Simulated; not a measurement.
# ErC2: one candidate of a structure search, part 2 of 3

Aim: relax a trial structure of ErC2 and see where it ends.

DFT PBE, scalar-relativistic, plane waves, PAW; 4f electrons in the core of a trivalent norm-conserving potential. Earlier steps stand in the parts before.

## (3) Rough relaxation on the coarse mesh

input.yaml reads:

```yaml
crystal:
  lattice:
    - [-2.00755958, 2.00755958, 2.51724199]
    - [2.00755958, -2.00755958, 2.51724199]
    - [2.00755958, 2.00755958, -2.51724199]
  atoms:
    - { symbol: Er, position: [0.0, 0.0, 0.0] }
    - { symbol: C, position: [0.75, 0.25, 0.5] }
    - { symbol: C, position: [0.25, 0.75, 0.5] }
basis:
  ecutwfc: 770
kpoints:
  mp_grid: { grid: [6, 6, 6] }
hamiltonian:
  xc: pbe
  pseudopotentials:
    kind: paw
    paw: { Er: "pseudopotentials/pbe/nc/lanthanide_3plus/Er.nc.paw" }
scf:
  occupations: { method: gaussian, width: 0.1 }
  lower_state_search: "off"
output:
  forces: true
  stress: true
  eigenvalues: true
relax:
  adjacent_minimum: "off"
  f_tol: 0.04
  max_steps: 70
  cell: { stress_tol: 0.4 }
```

On the command line:

```bash
> dft run input.yaml --threads 1 --pin off --max-ram 2560MiB --backend cpu --events-out ev --progress --plain --runs-dir out
```

Output:

```text
Warning: RAYON_NUM_THREADS=1 ignored (pool sized by the plan → 1); use --threads N
Er: read from a norm-conserving record beside PAW files; such a site has no one-centre terms, and under a hybrid no exact exchange with its core (scaled_semilocal), whatever hamiltonian.pseudopotentials.frozen_core_exchange says
Engine: dft, aarch64-unknown-linux-gnu
Pseudopotentials: kind: paw
Pseudopotential: Er, nc, valence charge 11, recommended cutoff 761.918815 eV (normal), <dir>
Pseudopotential: C, paw, valence charge 4, recommended cutoff 420 eV (normal), C.paw
Functional definition: PBE
  parameter kappa = 0.804
  parameter beta = 0.06672455060314922
  exchange = pbe_x(kappa = kappa, mu = beta*pi^2/3)
  correlation = pbe_c(beta = beta)
Crystal: 3 atoms, lattice volume = 40.581 Å³
Basis set: ecut = 770 eV, 1995 PW (Γ), exchange–correlation on 72×72×72 points (8 copies of the dense FFT grid, shifted against one another)
Bands: 14, of which v1, the nominal top of the filled ones, is band 10 counted from 1 (9 counted from 0)
Symmetry: 16 space group operations
Space group: I4/mmm (ITA 139), of the structure as read, at distance tolerance 3.4e-5 Å
k-points: 30 of 216
Non-local potential: Er, projectors of the file, l = 0: 2, l = 1: 2, l = 2: 2, l = 3: 1
Non-local potential: C, projectors of the file, l = 0: 2, l = 1: 2, l = 2: 1
PAW form: soft (Blöchl's): semilocal exchange-correlation on the pseudo side does not see the compensation charge
PAW one-centre angular grid: C, 110 points (default); XC on 64 Gauss nodes
Initial density: superposition of atomic densities (chi_scale 0.1, normalization cell, long waves kept (reshape's long-wave potential 0.00 eV rms))
Initial wavefunctions: pseudopotential atomic-orbital guess
Functional: x = pbe(κ = 0.804, μ = 0.2195149727645171), c = pbe(β = 0.06672455060314922)
SCF iter   1: F=—  HF=-1725.492836 eV  |F-HF|=—  |Δ(HF+E_count)|=         —  Δρ=3.01e-2  dr2=3.93e-1  ethr=3.10e-3  ⟨swp⟩=5.1  Hψ=1967  notcnv=0
preconditioner: auto → none  [insulator: Δε(μ)=0.179 eV  Ē_g=14.434 eV  σ=0.100 eV  W_gap=0.79  n_scr=12 (ndim 8)  ℏωp=24.0 eV  f_vac=0.000  D(μ)=0.82/eV (n_scr^D=0)  ε∞_Penn≈3.8]
SCF iter   2: F=—  HF=-1725.416437 eV  |F-HF|=—  |Δ(HF+E_count)|=   7.64e-2  Δρ=1.29e-2  dr2=6.34e-2  ethr=2.07e-3  ⟨swp⟩=2.2  Hψ=782  notcnv=0  defer=9
SCF iter   3: F=—  HF=-1725.422679 eV  |F-HF|=—  |Δ(HF+E_count)|=   6.24e-3  Δρ=1.89e-3  dr2=8.85e-4  ethr=3.34e-4  ⟨swp⟩=2.9  Hψ=723  notcnv=0  defer=9
SCF iter   4: F=—  HF=-1725.423362 eV  |F-HF|=—  |Δ(HF+E_count)|=   6.83e-4  Δρ=3.70e-4  dr2=7.05e-5  ethr=4.66e-6  ⟨swp⟩=2.5  Hψ=614  notcnv=0  defer=9
SCF iter   5: F=—  HF=-1725.423353 eV  |F-HF|=—  |Δ(HF+E_count)|=   9.65e-6  Δρ=7.18e-5  dr2=1.01e-6  ethr=3.71e-7  ⟨swp⟩=2.1  Hψ=599  notcnv=0  defer=9
SCF iter   6: F=-1725.423353 eV  HF=-1725.423353 eV  |F-HF|=3.38e-8  |Δ(HF+E_count)|=   5.49e-7  Δρ=1.20e-5  dr2=3.78e-8  ethr=5.26e-10  ⟨swp⟩=8.2  Hψ=2214  notcnv=0
SCF 1 converged in 6 iterations: F = -1725.423353 eV  dr2 = 3.78e-8
relax step   1: F+E_penalty+E_count = -1725.42335311 eV  Δ(F+E_penalty+E_count) = +0.000e0 eV  max|allowed force component| = 4.163e-17 eV/Å  Δτ_max = 0.0000 Å  P = +7.036 GPa  Ω = 40.581 Å³  (6 SCF iters, dr2 threshold 1.00e-7 eV, accepted)
Crystal: 3 atoms, lattice volume = 43.236 Å³
Basis set: ecut = 770 eV, 2099 PW (Γ), exchange–correlation on 72×72×72 points (8 copies of the dense FFT grid, shifted against one another)
Initial density: handed on by an earlier stage of this run
Initial wavefunctions: those handed on with the density
iter 1 solved again at ethr=4.33e-5 eV; its pass at ethr=3.10e-3 eV (dr2=8.23e-3 eV) is discarded
SCF iter   1: F=—  HF=-1725.566164 eV  |F-HF|=—  |Δ(HF+E_count)|=         —  Δρ=6.03e-3  dr2=8.11e-3  ethr=4.33e-5  ⟨swp⟩=2.0  Hψ=3547  notcnv=0
preconditioner: auto → Kerker (q_TF=auto, 2.379 Å⁻¹)  [metal: Δε(μ)=0.020 eV  Ē_g=14.218 eV  σ=0.100 eV  W_gap=0.11  n_scr=12 (ndim 8)  ℏωp=23.3 eV  f_vac=0.003  D(μ)=2.70/eV (n_scr^D=26)]
SCF iter   2: F=—  HF=-1725.566127 eV  |F-HF|=—  |Δ(HF+E_count)|=   3.78e-5  Δρ=3.40e-3  dr2=2.89e-3  ethr=4.27e-5  ⟨swp⟩=1.0  Hψ=420  notcnv=0
SCF iter   3: F=—  HF=-1725.566373 eV  |F-HF|=—  |Δ(HF+E_count)|=   2.47e-4  Δρ=4.60e-4  dr2=1.45e-4  ethr=1.52e-5  ⟨swp⟩=2.1  Hψ=588  notcnv=0
SCF iter   4: F=—  HF=-1725.566444 eV  |F-HF|=—  |Δ(HF+E_count)|=   7.07e-5  Δρ=1.60e-4  dr2=1.56e-5  ethr=7.63e-7  ⟨swp⟩=2.9  Hψ=713  notcnv=0
SCF iter   5: F=—  HF=-1725.566458 eV  |F-HF|=—  |Δ(HF+E_count)|=   1.37e-5  Δρ=4.30e-5  dr2=7.91e-7  ethr=8.20e-8  ⟨swp⟩=2.2  Hψ=563  notcnv=0
SCF iter   6: F=-1725.566460 eV  HF=-1725.566460 eV  |F-HF|=5.09e-8  |Δ(HF+E_count)|=   1.70e-6  Δρ=1.01e-5  dr2=5.22e-8  ethr=1.58e-9  ⟨swp⟩=7.0  Hψ=2156  notcnv=0
SCF 2 converged in 6 iterations: F = -1725.566460 eV  dr2 = 5.22e-8
relax step   2: F+E_penalty+E_count = -1725.56645957 eV  Δ(F+E_penalty+E_count) = -1.431e-1 eV  max|allowed force component| = 1.388e-17 eV/Å  Δτ_max = 0.0000 Å  P = -2.052 GPa  Ω = 43.236 Å³  energy of the carried Pulay correction = -1.352e-4 eV  (6 SCF iters, dr2 threshold 3.00e-7 eV, accepted)
Crystal: 3 atoms, lattice volume = 44.181 Å³
Basis set: ecut = 770 eV, 2187 PW (Γ), exchange–correlation on 72×72×72 points (8 copies of the dense FFT grid, shifted against one another)
iter 1 solved again at ethr=2.66e-5 eV; its pass at ethr=3.10e-3 eV (dr2=5.05e-3 eV) is discarded
SCF iter   1: F=—  HF=-1725.777921 eV  |F-HF|=—  |Δ(HF+E_count)|=         —  Δρ=5.00e-3  dr2=4.91e-3  ethr=2.66e-5  ⟨swp⟩=1.5  Hψ=3548  notcnv=0
preconditioner: auto → Kerker (q_TF=auto, 2.370 Å⁻¹)  [metal: Δε(μ)=0.061 eV  Ē_g=7.791 eV  σ=0.100 eV  W_gap=0.33  n_scr=12 (ndim 8)  ℏωp=18.5 eV  f_vac=0.000  D(μ)=2.25/eV (n_scr^D=18)]
SCF iter   2: F=—  HF=-1725.778629 eV  |F-HF|=—  |Δ(HF+E_count)|=   7.08e-4  Δρ=2.91e-3  dr2=1.74e-3  ethr=2.59e-5  ⟨swp⟩=1.0  Hψ=420  notcnv=0
SCF iter   3: F=—  HF=-1725.779394 eV  |F-HF|=—  |Δ(HF+E_count)|=   7.65e-4  Δρ=2.89e-4  dr2=3.87e-5  ethr=9.16e-6  ⟨swp⟩=2.3  Hψ=580  notcnv=0
SCF iter   4: F=—  HF=-1725.779434 eV  |F-HF|=—  |Δ(HF+E_count)|=   3.99e-5  Δρ=8.57e-5  dr2=3.64e-6  ethr=2.04e-7  ⟨swp⟩=2.7  Hψ=697  notcnv=0
iter 5 did not close the SCF: its close was put off for the readings that it lacked (scf_convergence_deferred on its scf_iter line)
SCF iter   5: F=-1725.779438 eV  HF=-1725.779437 eV  |F-HF|=1.13e-7  |Δ(HF+E_count)|=   3.74e-6  Δρ=1.68e-5  dr2=1.54e-7  ethr=1.92e-8  ⟨swp⟩=2.4  Hψ=645  notcnv=0
SCF iter   6: F=-1725.779438 eV  HF=-1725.779438 eV  |F-HF|=8.77e-9  |Δ(HF+E_count)|=   1.36e-7  Δρ=4.78e-6  dr2=1.79e-8  ethr=8.11e-10  ⟨swp⟩=3.2  Hψ=1739  notcnv=0
SCF 3 converged in 6 iterations: F = -1725.779438 eV  dr2 = 1.79e-8
relax step   3: F+E_penalty+E_count = -1725.77943753 eV  Δ(F+E_penalty+E_count) = -2.130e-1 eV  max|allowed force component| = 9.252e-18 eV/Å  Δτ_max = 0.0000 Å  P = -6.345 GPa  Ω = 44.181 Å³  energy of the carried Pulay correction = -1.833e-4 eV  (6 SCF iters, dr2 threshold 3.00e-7 eV, accepted)
[... from here on, the SCF cycles and remarks between the steps are left out ...]
relax step   4: F+E_penalty+E_count = -1726.09408922 eV  Δ(F+E_penalty+E_count) = -3.147e-1 eV  max|allowed force component| = 1.850e-17 eV/Å  Δτ_max = 0.0000 Å  P = -8.620 GPa  Ω = 43.960 Å³  energy of the carried Pulay correction = -1.752e-4 eV  (6 SCF iters, dr2 threshold 3.00e-7 eV, accepted)
relax step   5: F+E_penalty+E_count = -1726.45901983 eV  Δ(F+E_penalty+E_count) = -3.649e-1 eV  max|allowed force component| = 9.252e-18 eV/Å  Δτ_max = 0.0000 Å  P = -9.734 GPa  Ω = 43.142 Å³  energy of the carried Pulay correction = -1.378e-4 eV  (6 SCF iters, dr2 threshold 3.00e-7 eV, accepted)
relax step   6: F+E_penalty+E_count = -1726.86183437 eV  Δ(F+E_penalty+E_count) = -4.028e-1 eV  max|allowed force component| = 3.007e-17 eV/Å  Δτ_max = 0.0000 Å  P = -7.602 GPa  Ω = 41.149 Å³  energy of the carried Pulay correction = -4.015e-5 eV  (6 SCF iters, dr2 threshold 3.00e-7 eV, accepted)
relax step   7: F+E_penalty+E_count = -1727.36644974 eV  Δ(F+E_penalty+E_count) = -5.046e-1 eV  max|allowed force component| = 4.626e-18 eV/Å  Δτ_max = 0.0000 Å  P = -9.033 GPa  Ω = 40.133 Å³  energy of the carried Pulay correction = +1.033e-5 eV  (6 SCF iters, dr2 threshold 3.00e-7 eV, accepted)
relax step   8: F+E_penalty+E_count = -1727.72409039 eV  Δ(F+E_penalty+E_count) = -3.576e-1 eV  max|allowed force component| = 4.626e-18 eV/Å  Δτ_max = 0.0000 Å  P = -4.864 GPa  Ω = 38.074 Å³  energy of the carried Pulay correction = +1.193e-4 eV  (6 SCF iters, dr2 threshold 3.00e-7 eV, accepted)
relax step   9: F+E_penalty+E_count = -1727.77147018 eV  Δ(F+E_penalty+E_count) = -4.738e-2 eV  max|allowed force component| = 1.388e-17 eV/Å  Δτ_max = 0.0000 Å  P = +7.990 GPa  Ω = 34.781 Å³  energy of the carried Pulay correction = +3.080e-4 eV  (6 SCF iters, dr2 threshold 3.00e-7 eV, accepted)
relax step  10: F+E_penalty+E_count = -1727.81083814 eV  Δ(F+E_penalty+E_count) = -3.937e-2 eV  max|allowed force component| = 1.388e-17 eV/Å  Δτ_max = 0.0000 Å  P = +0.764 GPa  Ω = 36.318 Å³  energy of the carried Pulay correction = +2.173e-4 eV  (5 SCF iters, dr2 threshold 3.00e-7 eV, accepted)
relax step  11: F+E_penalty+E_count = -1727.81503501 eV  Δ(F+E_penalty+E_count) = -4.197e-3 eV  max|allowed force component| = 1.388e-17 eV/Å  Δτ_max = 0.0000 Å  P = -1.083 GPa  Ω = 36.436 Å³  energy of the carried Pulay correction = +2.096e-4 eV  (8 SCF iters, dr2 threshold 3.00e-7 eV, accepted)
relax step  12: F+E_penalty+E_count = -1727.89428058 eV  Δ(F+E_penalty+E_count) = -7.925e-2 eV  max|allowed force component| = 2.776e-17 eV/Å  Δτ_max = 0.0000 Å  P = -3.055 GPa  Ω = 35.698 Å³  energy of the carried Pulay correction = +2.500e-4 eV  (7 SCF iters, dr2 threshold 3.00e-7 eV, accepted)
relax step  13: F+E_penalty+E_count = -1727.80391065 eV  Δ(F+E_penalty+E_count) = +9.037e-2 eV  max|allowed force component| = 9.252e-18 eV/Å  Δτ_max = 0.0000 Å  P = +12.313 GPa  Ω = 34.070 Å³  energy of the carried Pulay correction = +3.456e-4 eV  (7 SCF iters, dr2 threshold 3.00e-7 eV, rejected (line search))
relax step  14: F+E_penalty+E_count = -1727.91783388 eV  Δ(F+E_penalty+E_count) = -2.355e-2 eV  max|allowed force component| = 3.238e-17 eV/Å  Δτ_max = 0.0000 Å  P = -1.735 GPa  Ω = 35.301 Å³  energy of the carried Pulay correction = +2.732e-4 eV  (8 SCF iters, accepted)
relax step  15: F+E_penalty+E_count = -1727.96195167 eV  Δ(F+E_penalty+E_count) = -4.412e-2 eV  max|allowed force component| = 4.626e-18 eV/Å  Δτ_max = 0.0000 Å  P = +5.753 GPa  Ω = 34.244 Å³  energy of the carried Pulay correction = +3.359e-4 eV  (7 SCF iters, dr2 threshold 3.00e-7 eV, accepted)
relax step  16: F+E_penalty+E_count = -1727.97782571 eV  Δ(F+E_penalty+E_count) = -1.587e-2 eV  max|allowed force component| = 1.012e-18 eV/Å  Δτ_max = 0.0000 Å  P = +0.875 GPa  Ω = 34.882 Å³  energy of the carried Pulay correction = +2.975e-4 eV  (6 SCF iters, dr2 threshold 3.00e-7 eV, accepted)
relax step  17: F+E_penalty+E_count = -1727.98111738 eV  Δ(F+E_penalty+E_count) = -3.292e-3 eV  max|allowed force component| = 1.850e-17 eV/Å  Δτ_max = 0.0000 Å  P = +0.353 GPa  Ω = 35.110 Å³  energy of the carried Pulay correction = +2.836e-4 eV  (5 SCF iters, dr2 threshold 3.00e-7 eV, accepted)
relax step  18: F+E_penalty+E_count = -1727.98153175 eV  Δ(F+E_penalty+E_count) = -4.144e-4 eV  max|allowed force component| = 1.388e-17 eV/Å  Δτ_max = 0.0000 Å  P = -0.055 GPa  Ω = 35.253 Å³  energy of the carried Pulay correction = +2.750e-4 eV  (4 SCF iters, dr2 threshold 3.00e-7 eV, accepted)
relax step  19: F+E_penalty+E_count = -1728.03875391 eV  Δ(F+E_penalty+E_count) = -5.722e-2 eV  max|allowed force component| = 1.156e-17 eV/Å  Δτ_max = 0.0000 Å  P = +1.579 GPa  Ω = 35.253 Å³  stress off target by 2.39e0 GPa  SCF on the basis re-selected at this cell (its energy is not comparable with the rows above)  (6 SCF iters)
relax step  20: F+E_penalty+E_count = -1728.04283507 eV  Δ(F+E_penalty+E_count) = -4.081e-3 eV  max|allowed force component| = 4.626e-18 eV/Å  Δτ_max = 0.0000 Å  P = +0.111 GPa  Ω = 35.750 Å³  energy of the carried Pulay correction = -2.697e-5 eV  (6 SCF iters, dr2 threshold 3.00e-7 eV, accepted)
iter 1 solved again at ethr=7.81e-8 eV; its pass at ethr=3.10e-3 eV (dr2=1.48e-5 eV) is discarded
SCF iter   1: F=—  HF=-1728.042872 eV  |F-HF|=—  |Δ(HF+E_count)|=         —  Δρ=1.17e-5  dr2=3.23e-9  ethr=7.81e-8  ⟨swp⟩=3.7  Hψ=3395  notcnv=0
eigensolver tolerance schedule: the retry pair's looser diagonalisation over-reported the residual by 4592.00 of it (diagonalisation noise at 0.13 of the residual, at the tolerance the schedule requests for it); recorded, not acted on — ethr = c·dr2/N_el stays at c = 1.0e-1
preconditioner: auto → none  [metal: Δε(μ)=0.017 eV  Ē_g=10.929 eV  σ=0.100 eV  W_gap=0.10  n_scr=4 (ndim 8)  ℏωp=20.6 eV  f_vac=0.000  D(μ)=3.72/eV (n_scr^D=44)]
SCF iter   2: F=—  HF=-1728.042867 eV  |F-HF|=—  |Δ(HF+E_count)|=   5.61e-6  Δρ=5.93e-6  dr2=9.70e-10  ethr=1.70e-11  ⟨swp⟩=3.3  Hψ=857  notcnv=0
iter 3 did not close the SCF: its close was put off for the readings that it lacked (scf_convergence_deferred on its scf_iter line)
SCF iter   3: F=-1728.042867 eV  HF=-1728.042867 eV  |F-HF|=7.14e-11  |Δ(HF+E_count)|=   8.08e-9  Δρ=5.74e-7  dr2=1.14e-10  ethr=5.10e-12  ⟨swp⟩=2.0  Hψ=694  notcnv=0
iter 4 did not close the SCF: its close was put off for the readings that it lacked (scf_convergence_deferred on its scf_iter line)
SCF iter   4: F=-1728.042867 eV  HF=-1728.042867 eV  |F-HF|=2.73e-12  |Δ(HF+E_count)|=  7.73e-12  Δρ=2.09e-7  dr2=9.34e-12  ethr=1.00e-12  ⟨swp⟩=1.5  Hψ=476  notcnv=0
iter 5 did not close the SCF: its close was put off for the readings that it lacked (scf_convergence_deferred on its scf_iter line)
SCF iter   5: F=-1728.042867 eV  HF=-1728.042867 eV  |F-HF|=1.36e-12  |Δ(HF+E_count)|=  9.09e-13  Δρ=1.07e-7  dr2=2.99e-12  ethr=1.00e-12  ⟨swp⟩=1.0  Hψ=420  notcnv=0
iter 6 did not close the SCF: its close was put off for the readings that it lacked (scf_convergence_deferred on its scf_iter line)
SCF iter   6: F=-1728.042867 eV  HF=-1728.042867 eV  |F-HF|=2.27e-13  |Δ(HF+E_count)|=    0.00e0  Δρ=2.61e-8  dr2=8.25e-14  ethr=1.00e-12  ⟨swp⟩=1.0  Hψ=420  notcnv=0
SCF iter   7: F=-1728.042867 eV  HF=-1728.042867 eV  |F-HF|=2.27e-13  |Δ(HF+E_count)|=  4.55e-13  Δρ=1.32e-9  dr2=2.31e-16  ethr=1.00e-12  ⟨swp⟩=1.3  Hψ=970  notcnv=0
SCF 21 converged in 7 iterations: F = -1728.042867 eV  dr2 = 2.31e-16
relax step  21: F+E_penalty+E_count = -1728.04286685 eV  Δ(F+E_penalty+E_count) = -3.178e-5 eV  max|allowed force component| = 9.252e-18 eV/Å  Δτ_max = 0.0000 Å  P = +0.114 GPa  Ω = 35.750 Å³  stress off target by 2.52e-1 GPa  SCF on the basis re-selected at this cell (its energy is not comparable with the rows above)  (7 SCF iters)
basis re-selected at this cell: Δ(F+E_penalty+E_count) = -3.178e-5 eV, ΔP = +0.003 GPa vs the last step (what re-selecting the basis moved, of the pressure what is left beyond the Pulay correction that the steps carried, after the strain that the cell walked since its last selection, with what the two solves' SCF thresholds leave and, on support functions, any second-order correction that the steps lacked; it is no measure of the basis error at this ecutwfc). This SCF's stress stands 2.52e-1 GPa from its target on what of the cell is left free (relax.cell.stress_tol is 4.00e-1 GPa) and its largest allowed force component is 9.25e-18 eV/Å (relax.f_tol is 4.00e-2 eV/Å): within both
SCF converged after 7 iterations
Free energy (F): -1728.042867 eV
Harris-Foulkes:  -1728.042867 eV  (|F-HF|=2.27e-13)
Internal energy: -1728.024249 eV  (E = F + TS)
E sigma→0 (E₀):  -1728.033558 eV
Entropy (-TS):   -0.018618 eV (-6.206 meV/atom)
Fermi energy:    14.226777 eV
--- Per-component energies (eV) ---
  E_band       = -71.490500
  E_kinetic    = 490.882527
  E_local      = -621.035181  (includes V_loc(G=0)·N_el)
  E_nonlocal   = 46.284592
  E_hartree    = 177.309536
  E_xc         = -411.173635
  E_vxc        = -328.909833  (∫ρ·V_xc dr)
  E_paw        = -198.447583  (= ΣΔE_a)
  E_vpaw       = -13.331678  (= ΣTr[D̂ρ^β])
  E_aug_tail   = 0.000001  (compensation charges beyond the density's cutoff)
  E_ewald      = -1211.844506
  E_smearing   = -0.018618  (= −TS)
  E_closure    = 0.000000  (closes the sum)
  Σ components = -1728.042867   (vs F -1728.042867, Δ=0.00e0)
--- Forces (eV/Å), atoms counted from 1 ---
  atom   1  Er    -0.00000000     0.00000000     0.00000000
  atom   2  C     -0.00000000     0.00000000     0.00000000
  atom   3  C     -0.00000000     0.00000000     0.00000000
  max |Σ_I F_I| component: 2.78e-17 eV/Å
--- Stress (GPa, compression-positive) ---
        0.251893       0.000000       0.000000
        0.000000       0.251893       0.000000
        0.000000       0.000000      -0.163168
  P = ⅓ Tr σ = 0.1135 GPa (1.135 kbar)
--- Band table (eV; the first three rows and the last of 30) ---
  k-point 0: bands = ["-36.8979", "-10.8732", "-10.8732", "-9.6545", "-4.1267", "3.9650", "7.6012", "7.6012", "12.2241", "12.3452", "16.0203", "16.2504", "16.8486", "17.1490"]
  k-point 1: bands = ["-36.8953", "-10.9905", "-10.8603", "-9.6597", "-3.8932", "3.9673", "6.7467", "7.3037", "12.5241", "13.1983", "15.6373", "16.5533", "17.5025", "17.5810"]
  k-point 2: bands = ["-36.8901", "-11.2100", "-10.8344", "-9.6702", "-3.4111", "3.9786", "5.4607", "6.7683", "12.8037", "15.0379", "15.0618", "17.9260", "18.4767", "19.3288"]
  k-point 29: bands = ["-36.8775", "-11.1319", "-11.1319", "-9.6964", "-3.7303", "3.8452", "6.6499", "6.6499", "12.4534", "15.7063", "18.3700", "18.5670", "18.5670", "18.7593"]
--- Relaxed structure (19 steps of the walk, 18 accepted, 2 SCFs on fresh bases) ---
  F+E_penalty+E_count = -1728.04286685 eV   max|allowed force component| = 9.252e-18 eV/Å   (the final SCF, on the basis selected at the relaxed cell)
  cell:  # Å, volume = 35.7501 Å³
    - [-2.5242752963526036, 2.5242752963526036, 1.402632468230695]
    - [2.5242752963526036, -2.5242752963526036, 1.402632468230695]
    - [2.5242752963526036, 2.5242752963526036, -1.402632468230695]
  atoms:
    - { symbol: Er, position: [1.9953463390081087e-34, -1.0267897093995302e-34, 5.479036628190342e-35] }
    - { symbol: C, position: [0.7499999999999999, 0.25000000000000006, 0.49999999999999994] }
    - { symbol: C, position: [0.25000000000000006, 0.7499999999999999, 0.49999999999999994] }
```

Run time: 46 s. Hardware: 1 thread of Arm Neoverse V2, shared host; peak memory 0.33 GiB.

Relaxation path:

| step | energy from step 1 (eV/cell) | largest force component (eV/Å) | pressure (GPa) | volume (Å³) |
| --- | --- | --- | --- | --- |
| 1 | 0.0000 | 0.0000 | 7.04 | 40.58 |
| 2 | -0.1431 | 0.0000 | -2.05 | 43.24 |
| 3 | -0.3561 | 0.0000 | -6.34 | 44.18 |
| 4 | -0.6707 | 0.0000 | -8.62 | 43.96 |
| 5 | -1.0357 | 0.0000 | -9.73 | 43.14 |
| 6 | -1.4385 | 0.0000 | -7.60 | 41.15 |
| 7 | -1.9431 | 0.0000 | -9.03 | 40.13 |
| 8 | -2.3007 | 0.0000 | -4.86 | 38.07 |
| 9 | -2.3481 | 0.0000 | 7.99 | 34.78 |
| 10 | -2.3875 | 0.0000 | 0.76 | 36.32 |
| 11 | -2.3917 | 0.0000 | -1.08 | 36.44 |
| 12 | -2.4709 | 0.0000 | -3.05 | 35.70 |
| 13 | -2.3806 | 0.0000 | 12.31 | 34.07 |
| 14 | -2.4945 | 0.0000 | -1.74 | 35.30 |
| 15 | -2.5386 | 0.0000 | 5.75 | 34.24 |
| 16 | -2.5545 | 0.0000 | 0.87 | 34.88 |
| 17 | -2.5578 | 0.0000 | 0.35 | 35.11 |
| 18 | -2.5582 | 0.0000 | -0.06 | 35.25 |
| 19 | -2.6154 | 0.0000 | 1.58 | 35.25 |
| 20 | -2.6195 | 0.0000 | 0.11 | 35.75 |
| 21 | -2.6195 | 0.0000 | 0.11 | 35.75 |

Step 1 is the start. Steps 19, 21 each repeat the geometry before them on a plane-wave basis chosen anew, so the energy can jump there without any move. Step 13 was tried and not accepted.

Lengths and angles in the start's conventional setting:

|  | before | after | change |
| --- | --- | --- | --- |
| a (Å) | 4.015 | 5.049 | +25.7 % |
| b (Å) | 4.015 | 5.049 | +25.7 % |
| c (Å) | 5.034 | 2.805 | -44.3 % |
| volume (Å³/atom) | 13.53 | 11.92 | -11.9 % |
| shortest distance (Å) | 2.369 | 1.403 | -40.8 % |
| space group (0.01 Å) | I4/mmm | I4/mmm | same |

Forces and stress were held to the start's 16 operations: a distortion of lower symmetry was not tested.

[end of part 2 of 3]
